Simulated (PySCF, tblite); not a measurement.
# C₆H₈ClNO, a complex of two parts: infrared bands, interaction energy, NMR shifts and electronic excitations, part 3 of 3

tblite 0.8.0 and PySCF 2.14.0. Atoms count from 0, parts from 1.

## 7. Ultraviolet spectrum: B97-2/6-31G*

What the job is given:

```
{"job": {"kind": "uv", "xc": "B97-2", "basis": "6-31G*", "nstates": 10, "ntriplets": 0, "tda": true}, "charge": 0, "multiplicity": 1, "parts": [{"atoms": "0-4", "charge": 0, "multiplicity": 1}, {"atoms": "5-16", "charge": 0, "multiplicity": 1}]}
C     -0.137115     0.035130    -0.217945
Cl     1.543417    -0.154338     0.322310
H     -0.169230    -0.152675    -1.286695
H     -0.749268    -0.685116     0.322889
H     -0.445971     1.052490     0.001755
O     -1.329172    -2.206651     1.627892
N     -0.635660    -2.668692     2.570903
C     -1.183030    -2.858631     3.792974
C     -0.451913    -3.362133     4.842347
C      0.883012    -3.691841     4.661242
C      1.435933    -3.492558     3.404732
C      0.666396    -2.984768     2.385087
H     -2.223806    -2.585193     3.875737
H     -0.931586    -3.494452     5.799330
H      1.471592    -4.090118     5.471062
H      2.470592    -3.727747     3.211714
H      1.052978    -2.800633     1.394455
```

Method: TDA B97-2/6-31G*, vertical, gas phase, core orbitals frozen in the response.

Output:

```text
coarse grid: 15248 points
cycle   1  E = -823.3765410596  dE =  1.503e+00  |g| = 8.682e-01  |ddm| = 4.216e+00
cycle   2  E = -822.6039802445  dE =  7.726e-01  |g| = 2.037e+00  |ddm| = 2.862e+00
cycle   3  E = -823.4937405126  dE = -8.898e-01  |g| = 3.790e-01  |ddm| = 2.449e+00
cycle   4  E = -823.5257374556  dE = -3.200e-02  |g| = 1.736e-01  |ddm| = 5.800e-01
cycle   5  E = -823.5325364690  dE = -6.799e-03  |g| = 5.528e-02  |ddm| = 2.153e-01
cycle   6  E = -823.5333663421  dE = -8.299e-04  |g| = 1.099e-02  |ddm| = 7.214e-02
cycle   7  E = -823.5333970369  dE = -3.069e-05  |g| = 4.200e-03  |ddm| = 1.399e-02
cycle   8  E = -823.5334010882  dE = -4.051e-06  |g| = 5.236e-04  |ddm| = 3.922e-03
final grid: 144176 points
cycle   9  E = -823.4459137439  dE = -3.993e-05  |g| = 5.504e-03  |ddm| = 2.882e-02
cycle  10  E = -823.4458961492  dE =  1.759e-05  |g| = 1.058e-02  |ddm| = 1.556e-02
cycle  11  E = -823.4459201522  dE = -2.400e-05  |g| = 1.971e-03  |ddm| = 1.183e-02
cycle  12  E = -823.4459210967  dE = -9.445e-07  |g| = 3.795e-04  |ddm| = 2.465e-03
cycle  13  E = -823.4459211242  dE = -2.743e-08  |g| = 1.471e-04  |ddm| = 4.234e-04
cycle  14  E = -823.4459211287  dE = -4.496e-09  |g| = 5.069e-05  |ddm| = 1.731e-04
cycle  15  E = -823.4459211294  dE = -7.033e-10  |g| = 1.339e-05  |ddm| = 6.187e-05
converged SCF energy = -823.4459211294

Static polarisability (au): isotropic 79.770, principal 40.239 85.904 113.167

Singlet excitations
state   eV       nm        f      main configurations
  1   4.4011    281.7   0.00046   H-1->L 0.99
  2   4.5355    273.4   0.02195   H->L+1 0.85, H-4->L 0.08
  3   5.1567    240.4   0.00013   H-1->L+1 1.00
  4   5.6903    217.9   0.25548   H->L 0.77
  5   6.1571    201.4   0.04506   H-2->L 0.67, H-4->L 0.23
  6   6.1959    200.1   0.00074   H-3->L 0.99
  7   6.4602    191.9   0.05113   H-2->L+1 0.60, H-4->L+1 0.30
  8   6.5405    189.6   0.00014   H-3->L+1 0.99
  9   6.7719    183.1   0.19394   H-4->L 0.47, H-2->L 0.14, H-5->L+1 0.11
 10   6.8174    181.9   0.02103   H->L+2 0.92

== part 1 alone, relaxed ==
coarse grid: 4576 points
cycle   1  E = -500.1234507869  dE = -1.106e-02  |g| = 1.829e-01  |ddm| = 1.878e+00
cycle   2  E = -500.1280671658  dE = -4.616e-03  |g| = 1.474e-01  |ddm| = 5.512e-01
cycle   3  E = -500.1347873479  dE = -6.720e-03  |g| = 2.358e-02  |ddm| = 2.469e-01
cycle   4  E = -500.1349128164  dE = -1.255e-04  |g| = 8.998e-03  |ddm| = 2.670e-02
cycle   5  E = -500.1349333284  dE = -2.051e-05  |g| = 1.408e-03  |ddm| = 8.089e-03
cycle   6  E = -500.1349338351  dE = -5.067e-07  |g| = 1.492e-04  |ddm| = 1.615e-03
final grid: 39072 points
cycle   7  E = -500.1111425924  dE = -7.545e-06  |g| = 2.847e-03  |ddm| = 1.134e-02
cycle   8  E = -500.1111434744  dE = -8.820e-07  |g| = 2.338e-03  |ddm| = 7.417e-03
cycle   9  E = -500.1111450881  dE = -1.614e-06  |g| = 9.939e-05  |ddm| = 3.167e-03
cycle  10  E = -500.1111450902  dE = -2.067e-09  |g| = 4.852e-05  |ddm| = 1.608e-04
cycle  11  E = -500.1111450908  dE = -5.917e-10  |g| = 1.121e-05  |ddm| = 5.508e-05
converged SCF energy = -500.1111450908

Static polarisability (au): isotropic 19.747, principal 16.070 16.071 27.101

Singlet excitations
state   eV       nm        f      main configurations
  1   7.7813    159.3   0.00049   H->L 0.99
  2   7.7814    159.3   0.00049   H-1->L 0.99
  3  10.1686    121.9   0.00504   H->L+1 0.99
  4  10.1687    121.9   0.00504   H-1->L+1 0.99
  5  11.0111    112.6   0.00000   H-1->L+2 0.48, H->L+3 0.48
  6  11.1221    111.5   0.01980   H-1->L+2 0.33, H->L+3 0.33, H->L+2 0.17
  7  11.1222    111.5   0.01980   H->L+2 0.33, H-1->L+3 0.33, H->L+3 0.17
  8  11.2380    110.3   0.02636   H-1->L+3 0.43, H->L+2 0.43, H-2->L 0.09
  9  11.9508    103.7   0.00892   H-3->L 0.99
 10  11.9514    103.7   0.00892   H-4->L 0.99

== part 2 alone, relaxed ==
coarse grid: 10680 points
cycle   1  E = -323.2380219303  dE =  1.508e+00  |g| = 8.723e-01  |ddm| = 3.787e+00
cycle   2  E = -322.3872169832  dE =  8.508e-01  |g| = 2.099e+00  |ddm| = 3.044e+00
cycle   3  E = -323.3579372837  dE = -9.707e-01  |g| = 3.638e-01  |ddm| = 2.633e+00
cycle   4  E = -323.3862121648  dE = -2.827e-02  |g| = 1.832e-01  |ddm| = 5.715e-01
cycle   5  E = -323.3940319701  dE = -7.820e-03  |g| = 5.339e-02  |ddm| = 2.230e-01
cycle   6  E = -323.3947995276  dE = -7.676e-04  |g| = 1.054e-02  |ddm| = 6.862e-02
cycle   7  E = -323.3948280335  dE = -2.851e-05  |g| = 4.505e-03  |ddm| = 1.412e-02
cycle   8  E = -323.3948327037  dE = -4.670e-06  |g| = 3.438e-04  |ddm| = 4.088e-03
final grid: 105104 points
cycle   9  E = -323.3303107638  dE = -3.195e-05  |g| = 5.353e-03  |ddm| = 2.649e-02
cycle  10  E = -323.3302851049  dE =  2.566e-05  |g| = 1.209e-02  |ddm| = 1.559e-02
cycle  11  E = -323.3303165180  dE = -3.141e-05  |g| = 1.183e-03  |ddm| = 1.256e-02
cycle  12  E = -323.3303168646  dE = -3.466e-07  |g| = 2.861e-04  |ddm| = 1.465e-03
cycle  13  E = -323.3303168782  dE = -1.360e-08  |g| = 1.343e-04  |ddm| = 3.037e-04
cycle  14  E = -323.3303168826  dE = -4.352e-09  |g| = 3.660e-05  |ddm| = 1.607e-04
cycle  15  E = -323.3303168830  dE = -3.623e-10  |g| = 1.174e-05  |ddm| = 4.719e-05
converged SCF energy = -323.3303168830

Static polarisability (au): isotropic 57.976, principal 22.082 66.359 85.486

Singlet excitations
state   eV       nm        f      main configurations
  1   4.3034    288.1   0.00000   H-1->L 0.99
  2   4.4787    276.8   0.02668   H->L+1 0.86, H-2->L 0.13
  3   5.0307    246.5   0.00010   H-1->L+1 1.00
  4   5.8531    211.8   0.27554   H->L 0.81, H-2->L+1 0.13
  5   6.7566    183.5   0.23947   H-2->L 0.73, H-3->L+1 0.13, H->L+1 0.10
  6   7.2060    172.1   0.00005   H->L+2 0.99
  7   7.6146    162.8   0.57378   H-2->L+1 0.66, H-3->L 0.17, H->L 0.09
  8   8.1370    152.4   0.10453   H-3->L 0.48, H->L+3 0.43
  9   8.1962    151.3   0.00006   H-1->L+2 0.97
 10   8.3397    148.7   0.00000   H-4->L 0.97
```

Run time: 54 s. Hardware: 1 thread of Arm Neoverse N1, shared host; peak memory 0.86 GiB.

The orbitals next to the gap, with their largest atomic shares:

```csv
orbital,eV,atoms
HOMO−3,-7.78,"Cl1 86 %, C0 5 %, H4 5 %"
HOMO−2,-7.68,"Cl1 53 %, C10 11 %, C7 10 %"
HOMO−1,-6.87,"O5 83 %, N6 5 %"
HOMO,-5.97,"O5 51 %, C9 17 %, C11 11 %"
LUMO,-0.93,"C9 27 %, N6 25 %, O5 15 %"
LUMO+1,-0.61,"C8 26 %, C10 24 %, C11 24 %"
LUMO+2,1.59,"C0 51 %, Cl1 46 %"
```

With each of the 10 states as a Gaussian band of 0.4 eV half-width at 1/e, the curve within the window shown has maxima at 273 nm (ε 910), 217 nm (ε 11,000), 184 nm (ε 10,000) L/(mol cm). Beyond the last state computed it falls off for lack of states. The curve at chosen wavelengths:

(nm, ε (L/mol/cm)): (174, 4355), (180, 8888), (186, 10015), (192, 7928), (198, 6350), (204, 7138), (210, 9469), (216, 10912), (222, 9836), (228, 6925), (234, 3923), (240, 1891), (246, 905), (253, 603), (259, 676), (265, 816), (271, 902), (277, 886), (283, 780), (289, 622), (295, 454), (301, 308), (307, 195), (313, 117), (319, 66), (325, 36)

Further results of this job:

```csv
property,computed
dipole moment (D),3.23
polarisability (Å³),11.82
HOMO–LUMO gap (eV),5.05
−ε(HOMO) (eV),5.97
```

What binding changes (parts relaxed alone, same level, their own basis):

```csv
part,S1 alone (eV),f,α alone (Å³)
1,7.78,0.000,2.93
2,4.30,0.000,8.59
```

## 8. Excited states and response: BP86/pcseg-1 in benzene

Settings changed since step 7:

```diff
@@ -1,2 +1,2 @@
-{"job": {"kind": "uv", "xc": "B97-2", "basis": "6-31G*", "nstates": 10, "ntriplets": 0, "tda": true}, "charge": 0, "multiplicity": 1, "parts": [{"atoms": "0-4", "charge": 0, "multiplicity": 1}, {"atoms": "5-16", "charge": 0, "multiplicity": 1}]}
+{"job": {"kind": "uv", "xc": "BP86", "basis": "pcseg-1", "nstates": 6, "ntriplets": 4, "tda": true, "solvent": "benzene", "scf": {"guess": "huckel", "aux": "def2-universal-jkfit"}}, "charge": 0, "multiplicity": 1, "parts": [{"atoms": "0-4", "charge": 0, "multiplicity": 1}, {"atoms": "5-16", "charge": 0, "multiplicity": 1}]}
 C     -0.137115     0.035130    -0.217945
```

Method: TDA BP86/pcseg-1, vertical, IEF-PCM benzene (non-equilibrium linear response), core orbitals frozen in the response.

Output:

```text
final grid: 144176 points
cycle   1  E = -797.6927430811  dE =  2.185e+01  |g| = 8.118e+00  |ddm| = 1.507e+01
cycle   2  E = -687.1816831936  dE =  1.105e+02  |g| = 9.131e+00  |ddm| = 3.829e+01
cycle   3  E = -758.3351622612  dE = -7.115e+01  |g| = 1.033e+01  |ddm| = 4.622e+01
cycle   4  E = -774.0794046701  dE = -1.574e+01  |g| = 8.144e+00  |ddm| = 1.978e+01
cycle   5  E = -787.1085884827  dE = -1.303e+01  |g| = 7.492e+00  |ddm| = 2.197e+01
cycle   6  E = -811.0329891265  dE = -2.392e+01  |g| = 4.564e+00  |ddm| = 4.299e+01
cycle   7  E = -816.1433361595  dE = -5.110e+00  |g| = 4.358e+00  |ddm| = 1.228e+01
cycle   8  E = -822.9589634310  dE = -6.816e+00  |g| = 1.614e+00  |ddm| = 5.786e+00
cycle   9  E = -823.3068101877  dE = -3.478e-01  |g| = 9.487e-01  |ddm| = 2.336e+00
cycle  10  E = -823.4660976327  dE = -1.593e-01  |g| = 4.876e-01  |ddm| = 1.226e+00
cycle  11  E = -823.5252370676  dE = -5.914e-02  |g| = 1.946e-01  |ddm| = 6.280e-01
cycle  12  E = -823.5296163808  dE = -4.379e-03  |g| = 1.605e-01  |ddm| = 3.548e-01
cycle  13  E = -823.5356749277  dE = -6.059e-03  |g| = 5.001e-02  |ddm| = 2.241e-01
cycle  14  E = -823.5362342534  dE = -5.593e-04  |g| = 2.407e-02  |ddm| = 7.834e-02
cycle  15  E = -823.5363911681  dE = -1.569e-04  |g| = 5.591e-03  |ddm| = 3.120e-02
cycle  16  E = -823.5363986869  dE = -7.519e-06  |g| = 2.477e-03  |ddm| = 6.792e-03
cycle  17  E = -823.5363999782  dE = -1.291e-06  |g| = 3.995e-04  |ddm| = 2.485e-03
cycle  18  E = -823.5364000153  dE = -3.718e-08  |g| = 1.576e-04  |ddm| = 4.944e-04
cycle  19  E = -823.5364000151  dE =  2.822e-10  |g| = 1.581e-04  |ddm| = 2.830e-04
cycle  20  E = -823.5364000211  dE = -6.040e-09  |g| = 2.371e-05  |ddm| = 1.826e-04
cycle  21  E = -823.5364000212  dE = -1.512e-10  |g| = 5.349e-06  |ddm| = 3.466e-05
converged SCF energy = -823.5364000212

Static polarisability (au): isotropic 98.322, principal 49.813 105.201 139.952

Singlet excitations
state   eV       nm        f      main configurations
  1   3.9970    310.2   0.00078   H-1->L 0.99
  2   4.0730    304.4   0.02693   H->L+1 0.87, H-4->L 0.09
  3   4.1667    297.6   0.00057   H-1->L+1 0.98
  4   4.8240    257.0   0.02262   H-2->L 0.82, H->L 0.11
  5   4.9045    252.8   0.00011   H-3->L 1.00
  6   5.1470    240.9   0.00586   H-2->L+1 0.90

Triplet excitations (Tamm-Dancoff, eV): 2.8903 3.4613 3.6844 4.0829

== part 1 alone, relaxed ==
final grid: 39072 points
cycle   1  E = -498.0354135785  dE =  1.179e+00  |g| = 2.815e+00  |ddm| = 3.557e+00
cycle   2  E = -496.8044933337  dE =  1.231e+00  |g| = 2.778e+00  |ddm| = 5.706e+00
cycle   3  E = -500.0797883078  dE = -3.275e+00  |g| = 4.017e-01  |ddm| = 5.042e+00
cycle   4  E = -500.1244369412  dE = -4.465e-02  |g| = 1.567e-01  |ddm| = 5.599e-01
cycle   5  E = -500.1303318416  dE = -5.895e-03  |g| = 4.642e-02  |ddm| = 1.543e-01
cycle   6  E = -500.1308837815  dE = -5.519e-04  |g| = 1.325e-02  |ddm| = 4.213e-02
cycle   7  E = -500.1309329599  dE = -4.918e-05  |g| = 1.830e-03  |ddm| = 1.176e-02
cycle   8  E = -500.1309338568  dE = -8.969e-07  |g| = 1.786e-04  |ddm| = 1.825e-03
cycle   9  E = -500.1309338645  dE = -7.729e-09  |g| = 9.740e-05  |ddm| = 4.152e-04
cycle  10  E = -500.1309338674  dE = -2.915e-09  |g| = 3.388e-06  |ddm| = 1.508e-04
cycle  11  E = -500.1309338674  dE = -3.979e-12  |g| = 1.188e-07  |ddm| = 5.549e-06
converged SCF energy = -500.1309338674

Static polarisability (au): isotropic 22.837, principal 18.002 18.003 32.505

Singlet excitations
state   eV       nm        f      main configurations
  1   7.3225    169.3   0.00081   H->L 0.98
  2   7.3226    169.3   0.00081   H-1->L 0.98
  3   8.4775    146.3   0.00066   H->L+1 0.93
  4   8.4777    146.2   0.00066   H-1->L+1 0.93
  5   9.6446    128.6   0.00000   H-1->L+2 0.28, H->L+3 0.28, H->L+2 0.22
  6   9.6626    128.3   0.01296   H-1->L+3 0.48, H->L+2 0.48

Triplet excitations (Tamm-Dancoff, eV): 6.5573 6.5573 8.3271 8.3273

== part 2 alone, relaxed ==
final grid: 105104 points
cycle   1  E = -308.2317198282  dE =  1.204e+01  |g| = 5.402e+00  |ddm| = 6.831e+00
cycle   2  E = -220.0203828352  dE =  8.821e+01  |g| = 1.524e+01  |ddm| = 3.924e+01
cycle   3  E = -303.6984175907  dE = -8.368e+01  |g| = 7.793e+00  |ddm| = 3.391e+01
cycle   4  E = -321.2114544224  dE = -1.751e+01  |g| = 3.169e+00  |ddm| = 3.198e+01
cycle   5  E = -322.2414865343  dE = -1.030e+00  |g| = 1.950e+00  |ddm| = 2.337e+00
cycle   6  E = -322.7063468239  dE = -4.649e-01  |g| = 1.719e+00  |ddm| = 3.087e+00
cycle   7  E = -323.2984027267  dE = -5.921e-01  |g| = 6.784e-01  |ddm| = 1.604e+00
cycle   8  E = -323.2595031580  dE =  3.890e-02  |g| = 7.346e-01  |ddm| = 1.662e+00
cycle   9  E = -323.4033381819  dE = -1.438e-01  |g| = 3.180e-02  |ddm| = 9.751e-01
cycle  10  E = -323.4033165577  dE =  2.162e-05  |g| = 3.272e-02  |ddm| = 5.675e-02
cycle  11  E = -323.4035740195  dE = -2.575e-04  |g| = 4.836e-03  |ddm| = 3.071e-02
cycle  12  E = -323.4035804409  dE = -6.421e-06  |g| = 1.565e-03  |ddm| = 6.727e-03
cycle  13  E = -323.4035811063  dE = -6.653e-07  |g| = 3.178e-04  |ddm| = 1.692e-03
cycle  14  E = -323.4035811302  dE = -2.394e-08  |g| = 6.016e-05  |ddm| = 2.848e-04
cycle  15  E = -323.4035811311  dE = -9.028e-10  |g| = 1.067e-05  |ddm| = 8.000e-05
converged SCF energy = -323.4035811311

Static polarisability (au): isotropic 72.523, principal 28.417 81.825 107.328

Singlet excitations
state   eV       nm        f      main configurations
  1   3.9671    312.5   0.00000   H-1->L 1.00
  2   4.0542    305.8   0.03060   H->L+1 0.89, H-2->L 0.10
  3   4.0751    304.2   0.00003   H-1->L+1 1.00
  4   5.5491    223.4   0.36803   H->L 0.82, H-2->L+1 0.10
  5   6.1905    200.3   0.10566   H->L+2 0.59, H-2->L 0.31
  6   6.1916    200.2   0.15586   H-2->L 0.46, H->L+2 0.40

Triplet excitations (Tamm-Dancoff, eV): 2.8610 3.4018 3.6224 3.9908
```

Run time: 88 s. Hardware: 1 thread of Arm Neoverse N1, shared host; peak memory 0.78 GiB.

In short: HOMO -5.54 eV, LUMO -2.11 eV; lowest singlet 4.00 eV.

## 9. Comparing the runs

Energies in kcal/mol, with wall time:

```csv
run,counterpoise,BSSE,electrostatic,Pauli,orbital,dispersion,time
PBE0-D3(BJ)/def2-SVP,-4.25,2.77,-5.23,4.99,-5.21,-1.57,94 s
wB97M-D3(BJ)/def2-SVP,-3.95,3.34,-5.34,5.16,-5.31,-1.80,2.4 min
```

## 10. Run by run: electronic excitations

Excitations and ground-state properties, with basis size and wall time:

```csv
run,lowest singlet (eV),brightest (eV),f,gap (eV),α (Å³),μ (D),functions,time
B97-2/6-31G*,4.40,5.69,0.255,5.05,11.82,3.23,146,54 s
BP86/pcseg-1 in benzene,4.00,4.07,0.027,3.43,14.57,3.41,170,88 s
```

## 11. Outcome

The summary covers parts 1 to 3.

| quantity | value |
| --- | --- |
| binding energy (GFN2-xTB) | -4.94 kcal/mol |
| strongest single infrared mode (GFN2-xTB) | 1488 cm⁻¹ |
| interaction energy, counterpoise (PBE0-D3(BJ)/def2-SVP) | -4.25 kcal/mol |
| superposition error | 2.77 kcal/mol |
| binding energy (with deformation) | -4.09 kcal/mol |
| ΔG of binding, 298 K, 1 atm (xTB thermal terms) | +6.4 kcal/mol |
| ¹³C shifts against TMS (PBE0/pcSseg-1) | 146.9, 144.4, 132.8, 132.2, 126.1, 32.7 ppm |
| ¹H shifts against TMS (PBE0/pcSseg-1) | 8.93, 8.36, 7.41, 7.38, 7.05, 5.45, 2.99, 2.92 ppm |
| ³⁵Cl shifts against HCl (PBE0/pcSseg-1) | -8 ppm |
| ¹⁷O shifts against H2O (PBE0/pcSseg-1) | 437.7 ppm |
| ¹⁵N shifts against NH3 (PBE0/pcSseg-1) | 334.6 ppm |
| largest proton shift on binding | H3, +2.32 ppm |
| lowest singlet (B97-2/6-31G*) | 4.40 eV (282 nm), f = 0.000 |
| brightest single state of those computed | state 4, 5.69 eV, f = 0.255 |
| range of the interaction energy over the runs of this table | -4.25 to -3.95 kcal/mol |
| range of the lowest singlet | 4.00 to 4.40 eV |

What this shows: At its xTB geometry the search ends with the contact H3···O5 (weak hydrogen bond, 2.09 Å); 4 starts can't prove it the lowest minimum. At GFN2-xTB the lowest mode is imaginary (14i cm⁻¹), so the geometry is not a minimum there. Of the attraction, electrostatic 44 %, orbital 43 %, dispersion 13 %; Pauli repulsion takes back 4.99 kcal/mol. The terms sum to the uncorrected energy, so the orbital term holds the superposition error. The superposition error is 65 % of the corrected value, so this basis is small for the task. With harmonic xTB thermal terms the free energy of binding in the gas phase is about +6.4 kcal/mol; soft modes make that rough, and the xTB geometry has an imaginary mode. The geometry is that of tight binding, not a minimum at this level, so the binding values are rough. On binding (GIAO PBE0/pcSseg-1 NMR shielding, non-relativistic, gas phase), H3 moves most among the protons, 2.32 ppm downfield. The interaction energy runs from -4.25 (PBE0-D3(BJ)/def2-SVP) to -3.95 kcal/mol (wB97M-D3(BJ)/def2-SVP). The lowest singlet runs from 4.00 eV (BP86/pcseg-1 in benzene) to 4.40 eV (B97-2/6-31G*), while the orbital gap spans 3.43 to 5.05 eV. The lowest state need not be the same one in every run. The runs solved for a few states only, so the brightest column depends on that window.
